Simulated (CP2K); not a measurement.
# GFN0-xTB run of SiBrCl (SMILES Cl[Si]Br)

Aim: the energy difference between two shapes of SiBrCl at GFN0-xTB, from 2 runs. Input form: an ASE script.

Program for the calculation: CP2K 2026.2.

3 further runs of the same task are left out: 1 that didn't finish, 2 set aside as unsound or not needed.

### 1 The molecule

The species is SiBrCl (3 atoms), meant as a singlet with charge 0. As SMILES, `Cl[Si]Br`. The shape is that of a GFN2-xTB optimisation.

Bond lengths: Cl1–Si2 2.046 Å, Si2–Br3 2.252 Å. Angles: Cl1–Si2–Br3 101.7°.

### 2 Energy and forces at GFN0-xTB

molecule.xyz

```xyz
3

Cl     0.710910     1.431110     0.536160
Si    -0.755470     0.331720    -0.374250
Br     0.044560    -1.762830    -0.161910
```

job.py

```python
import numpy as np
from ase.io import read
from ase.calculators.cp2k import CP2K

atoms = read("molecule.xyz")
atoms.set_cell([11.5, 13.2, 10.9])
atoms.center()
template = """
&FORCE_EVAL
    METHOD QUICKSTEP
    &DFT
        &QS
            METHOD XTB
            EPS_DEFAULT 1.0E-10
            &XTB
                GFN_TYPE 0
                CHECK_ATOMIC_CHARGES F
            &END XTB
        &END QS
        &POISSON
            PERIODIC NONE
            POISSON_SOLVER ANALYTIC
        &END POISSON
        &SCF
            SCF_GUESS ATOMIC
            EPS_SCF 1.0E-06
            MAX_SCF 150
            ADDED_MOS 8
            &DIAGONALIZATION
                ALGORITHM STANDARD
            &END DIAGONALIZATION
            &MIXING
                METHOD DIRECT_P_MIXING
                ALPHA 0.4
            &END MIXING
        &END SCF
        # extra output
        &PRINT
            &MOMENTS
                PERIODIC F
                REFERENCE COM
                MAX_MOMENT 1
            &END MOMENTS
            &MO ON
                ENERGIES T
                OCCUPATION_NUMBERS T
                NDIGITS 6
                &EACH
                    QS_SCF 0
                &END EACH
                ADD_LAST NUMERIC
            &END MO
            &HIRSHFELD OFF
            &END HIRSHFELD
        &END PRINT
    &END DFT
    # structure
    &SUBSYS
    &END SUBSYS
&END FORCE_EVAL
"""
calculator = CP2K(command="cp2k.psmp -s", label="molecule", inp=template, basis_set=None, basis_set_file=None, potential_file=None, pseudo_potential=None, xc=None, cutoff=None, max_scf=None, charge=None, uks=False,
            force_eval_method=None, print_level="LOW", poisson_solver=None, stress_tensor=False)
atoms.calc = calculator
print("E / eV:", round(atoms.get_potential_energy(), 6))
forces = atoms.get_forces()
print(np.array2string(forces, precision=5, suppress_small=True))
print("largest force / (eV/A): %.4f" % np.linalg.norm(forces, axis=1).max())
```

Started as:

```sh
$ OMP_NUM_THREADS=1 python job.py
```

Log:

```text
E / eV: -264.120843
[[-0.07241 -0.00594 -0.03985]
 [-0.02072  0.33838  0.02449]
 [ 0.09313 -0.33244  0.01536]]
largest force / (eV/A): 0.3456
```

molecule.out:

```text
CP2K| version string:                                       CP2K version 2026.2
 CP2K| Input file name                                              molecule.inp

 GLOBAL| Basis set file name                                           BASIS_SET
 GLOBAL| Potential file name                                           POTENTIAL
 GLOBAL| Coordinate file name                                      __STD_INPUT__
 GLOBAL| Method name                                                        CP2K
 GLOBAL| Project name                                                   molecule
 GLOBAL| Run type                                                   ENERGY_FORCE
 GLOBAL| FFT library                                                       FFTW3
 GLOBAL| Diagonalization library                                       ScaLAPACK
 GLOBAL| Global print level                                                  LOW
 GLOBAL| Total number of message passing processes                             1
 GLOBAL| Number of threads for this process                                    1
 GLOBAL| CPU model name            Intel(R) Xeon(R) Platinum 8375C CPU @ 2.90GHz

 GENERATE|  Preliminary Number of Bonds generated:                             0
 GENERATE|  Achieved consistency in connectivity generation.

 *** WARNING in qs_kind_types.F:2330 :: Information provided in the input ***
 *** file regarding BASIS for KIND <Cl> will be ignored!                  ***

 *** WARNING in qs_kind_types.F:2330 :: Information provided in the input ***
 *** file regarding BASIS for KIND <Si> will be ignored!                  ***

 *** WARNING in qs_kind_types.F:2330 :: Information provided in the input ***
 *** file regarding BASIS for KIND <Br> will be ignored!                  ***

 TOTAL NUMBERS AND MAXIMUM NUMBERS

[... 36 lines left out ...]
  Core Hamiltonian energy:                                     -9.64290020180998
  Repulsive potential energy:                                   0.01823113982161
  SRB Correction energy:                                        0.00000000000000
  Charge equilibration energy:                                 -0.08082608331148
  Dispersion energy:                                           -0.00076765636834
[... 1 line left out ...]
  Total energy:                                                -9.70626280166819
[... 1 line left out ...]
 TB_DIPOLE| Dipole type                                             non-periodic
 TB_DIPOLE| Ref. Point [Bohr]      11.00744885      11.72110885      10.08753460
 TB_DIPOLE| Moment [a.u.]          -1.25884192       0.54309213      -0.62463277
 TB_DIPOLE| Moment [Debye]         -3.19965671       1.38040237      -1.58765799
 TB_DIPOLE| Derivative [a.u.]       0.00000000       0.00000000       0.00000000

 MO| EIGENVALUES AND OCCUPATION NUMBERS
 MO|
 MO|  Index      Eigenvalue [a.u.]        Eigenvalue [eV]             Occupation
 MO|      1              -0.971579             -26.438010               2.000000
 MO|      2              -0.730776             -19.885434               2.000000
 MO|      3              -0.537245             -14.619181               2.000000
[... 13 lines of this table left out ...]
 MO|     17              -0.060355              -1.642334               0.000000
 MO| Sum:                                                              18.000000
 MO| E(Fermi):           -0.359276 a.u.         -9.776406 eV
 MO| Band gap:            0.055136 a.u.          1.500320 eV

 EEQ| Molecular solver time[s]                                             0.000
 EEQ| Molecular solver time[s]                                             0.000

 ENERGY| Total FORCE_EVAL ( QS ) energy [hartree]             -9.706262801668188

 -------------------------------------------------------------------------------
 -                                                                             -
 -                                T I M I N G                                  -
 -                                                                             -
 -------------------------------------------------------------------------------
 SUBROUTINE                       CALLS  ASD         SELF TIME        TOTAL TIME
                                MAXIMUM       AVERAGE  MAXIMUM  AVERAGE  MAXIMUM
 CP2K                                 1  1.0    0.076    0.076    0.098    0.098
 qs_init_subsys                       1  2.0    0.003    0.003    0.009    0.009
 read_input                           1  2.0    0.004    0.004    0.007    0.007
 qs_forces                            1  2.0    0.000    0.000    0.006    0.006
 qs_energies                          1  3.0    0.000    0.000    0.005    0.005
 parser_read_line                  1455  3.2    0.000    0.000    0.004    0.004
 parser_read_line_low                 4  4.2    0.004    0.004    0.004    0.004
 section_vals_parse                  21  6.0    0.000    0.000    0.002    0.002
 -------------------------------------------------------------------------------

 -------------------------------------------------------------------------------
```

It took 1.6 s on 1 thread of Intel Xeon Platinum 8375C at 2.90GHz (Ice Lake), shared host; peak memory 0.19 GiB.

### 3 The distorted shape

molecule.xyz

```xyz
3

Cl     0.738500     1.400800     0.552017
Si    -0.794725     0.361505    -0.401542
Br     0.067738    -1.753900    -0.170968
```

cp2k_ase.py

```python
import numpy as np
from ase.io import read
from ase.calculators.cp2k import CP2K

atoms = read("molecule.xyz")
atoms.set_cell([11.5, 13.2, 11.0])
atoms.center()
template = """
&FORCE_EVAL
   METHOD QS
   &DFT
      CHARGE 0
      MULTIPLICITY 1
      &QS
         METHOD XTB
         EPS_DEFAULT 1.0E-10
         &XTB
            GFN_TYPE 0
            CHECK_ATOMIC_CHARGES F
         &END XTB
      &END QS
      &POISSON
         PERIODIC NONE
         POISSON_SOLVER ANALYTIC
      &END POISSON
      &SCF
         SCF_GUESS ATOMIC
         EPS_SCF 1.0E-06
         MAX_SCF 150
         ADDED_MOS 8
         &DIAGONALIZATION
            ALGORITHM STANDARD
         &END DIAGONALIZATION
         &MIXING
            METHOD DIRECT_P_MIXING
            ALPHA 0.4
         &END MIXING
      &END SCF
      &PRINT
         &MOMENTS
            PERIODIC F
            REFERENCE COM
            MAX_MOMENT 1
         &END MOMENTS
         &MO ON
            ENERGIES T
            OCCUPATION_NUMBERS T
            NDIGITS 6
            &EACH
               QS_SCF 0
            &END EACH
            ADD_LAST NUMERIC
         &END MO
         &HIRSHFELD OFF
         &END HIRSHFELD
      &END PRINT
   &END DFT
   &SUBSYS
   &END SUBSYS
&END FORCE_EVAL
"""
calculator = CP2K(command="cp2k.psmp -s", label="calc", inp=template, basis_set=None, basis_set_file=None, potential_file=None, pseudo_potential=None, xc=None, cutoff=None, max_scf=None, charge=None, uks=False,
            force_eval_method=None, print_level="LOW", poisson_solver=None, stress_tensor=False)
atoms.calc = calculator
print("E / eV:", round(atoms.get_potential_energy(), 6))
forces = atoms.get_forces()
print(np.array2string(forces, precision=5, suppress_small=True))
print("largest force / (eV/A): %.4f" % np.linalg.norm(forces, axis=1).max())
```

Started as:

```sh
$ OMP_NUM_THREADS=1 python cp2k_ase.py
```

Log:

```text
E / eV: -264.114318
[[-0.272   -0.06672 -0.15584]
 [ 0.28553  0.24268  0.18315]
 [-0.01354 -0.17597 -0.02731]]
largest force / (eV/A): 0.4171
```

calc.out:

```text
CP2K| version string:                                       CP2K version 2026.2
 CP2K| Input file name                                                  calc.inp

 GLOBAL| Basis set file name                                           BASIS_SET
 GLOBAL| Potential file name                                           POTENTIAL
 GLOBAL| Coordinate file name                                      __STD_INPUT__
 GLOBAL| Method name                                                        CP2K
 GLOBAL| Project name                                                       calc
 GLOBAL| Run type                                                   ENERGY_FORCE
 GLOBAL| FFT library                                                       FFTW3
 GLOBAL| Diagonalization library                                       ScaLAPACK
 GLOBAL| Global print level                                                  LOW
 GLOBAL| Total number of message passing processes                             1
 GLOBAL| Number of threads for this process                                    1
 GLOBAL| CPU model name            Intel(R) Xeon(R) Platinum 8375C CPU @ 2.90GHz

 GENERATE|  Preliminary Number of Bonds generated:                             0
 GENERATE|  Achieved consistency in connectivity generation.

 *** WARNING in qs_kind_types.F:2330 :: Information provided in the input ***
 *** file regarding BASIS for KIND <Cl> will be ignored!                  ***

 *** WARNING in qs_kind_types.F:2330 :: Information provided in the input ***
 *** file regarding BASIS for KIND <Si> will be ignored!                  ***

 *** WARNING in qs_kind_types.F:2330 :: Information provided in the input ***
 *** file regarding BASIS for KIND <Br> will be ignored!                  ***

 TOTAL NUMBERS AND MAXIMUM NUMBERS

[... 36 lines left out ...]
  Core Hamiltonian energy:                                     -9.63951398855762
  Repulsive potential energy:                                   0.01388080973851
  SRB Correction energy:                                        0.00000000000000
  Charge equilibration energy:                                 -0.07962175178088
  Dispersion energy:                                           -0.00076810124180
[... 1 line left out ...]
  Total energy:                                                -9.70602303184179
[... 1 line left out ...]
 TB_DIPOLE| Dipole type                                             non-periodic
 TB_DIPOLE| Ref. Point [Bohr]      11.04123114      11.74757417      10.18059851
 TB_DIPOLE| Moment [a.u.]          -1.51295486       0.71281208      -0.74405655
 TB_DIPOLE| Moment [Debye]         -3.84554731       1.81178741      -1.89120294
 TB_DIPOLE| Derivative [a.u.]       0.00000000       0.00000000       0.00000000
[... 13 lines left out ...]
 EEQ| Molecular solver time[s]                                             0.000
 EEQ| Molecular solver time[s]                                             0.000

 ENERGY| Total FORCE_EVAL ( QS ) energy [hartree]             -9.706023031841786

 -------------------------------------------------------------------------------
 -                                                                             -
 -                                T I M I N G                                  -
 -                                                                             -
 -------------------------------------------------------------------------------
 SUBROUTINE                       CALLS  ASD         SELF TIME        TOTAL TIME
                                MAXIMUM       AVERAGE  MAXIMUM  AVERAGE  MAXIMUM
 CP2K                                 1  1.0    0.049    0.049    0.071    0.071
 qs_init_subsys                       1  2.0    0.002    0.002    0.008    0.008
 read_input                           1  2.0    0.005    0.005    0.007    0.007
 qs_forces                            1  2.0    0.000    0.000    0.006    0.006
 qs_energies                          1  3.0    0.000    0.000    0.005    0.005
 parser_read_line                  1457  3.2    0.000    0.000    0.004    0.004
 parser_read_line_low                 4  4.2    0.004    0.004    0.004    0.004
 section_vals_parse                  21  6.0    0.000    0.000    0.002    0.002
 cp_dbcsr_plus_fm_fm_t                3  7.0    0.000    0.000    0.002    0.002
 build_gfn0_xtb_matrices              2  4.0    0.001    0.001    0.002    0.002
 init_scf_run                         1  4.0    0.000    0.000    0.002    0.002
 dbcsr_multiply_generic               3  8.0    0.000    0.000    0.001    0.001
 scf_env_initial_rho_setup            1  5.0    0.000    0.000    0.001    0.001
 -------------------------------------------------------------------------------

 -------------------------------------------------------------------------------
```

It took 1.5 s on 1 thread of Intel Xeon Platinum 8375C at 2.90GHz (Ice Lake), shared host; peak memory 0.18 GiB.

### 4 Outcome

At GFN0-xTB:

| quantity | value |
| --- | --- |
| first shape: total energy | -9.70626 Eh |
| first shape: dipole moment (from atomic charges alone) | 3.83 D |
| first shape: HOMO energy | -9.78 eV |
| first shape: LUMO energy | -8.28 eV |
| first shape: HOMO–LUMO gap | 1.50 eV |
| first shape: dispersion energy | -2.02 kJ/mol |
| distorted shape: total energy | -9.70602 Eh |
| distorted shape: dipole moment (from atomic charges alone) | 4.65 D |
| distorted shape: HOMO energy | -9.87 eV |
| distorted shape: LUMO energy | -8.30 eV |
| distorted shape: HOMO–LUMO gap | 1.56 eV |
| distorted shape: dispersion energy | -2.02 kJ/mol |
| energy change with the atoms displaced | 0.007 eV |

In words: With the atoms displaced the energy rises by 0.01 eV (0.2 kcal/mol). The first shape isn't relaxed at this level, so the change isn't measured from a minimum. The dipole (first shape) comes from point charges on the atoms alone, without atomic dipoles, so it is partial. The dipole (distorted shape) comes from point charges on the atoms alone, without atomic dipoles, so it is partial.
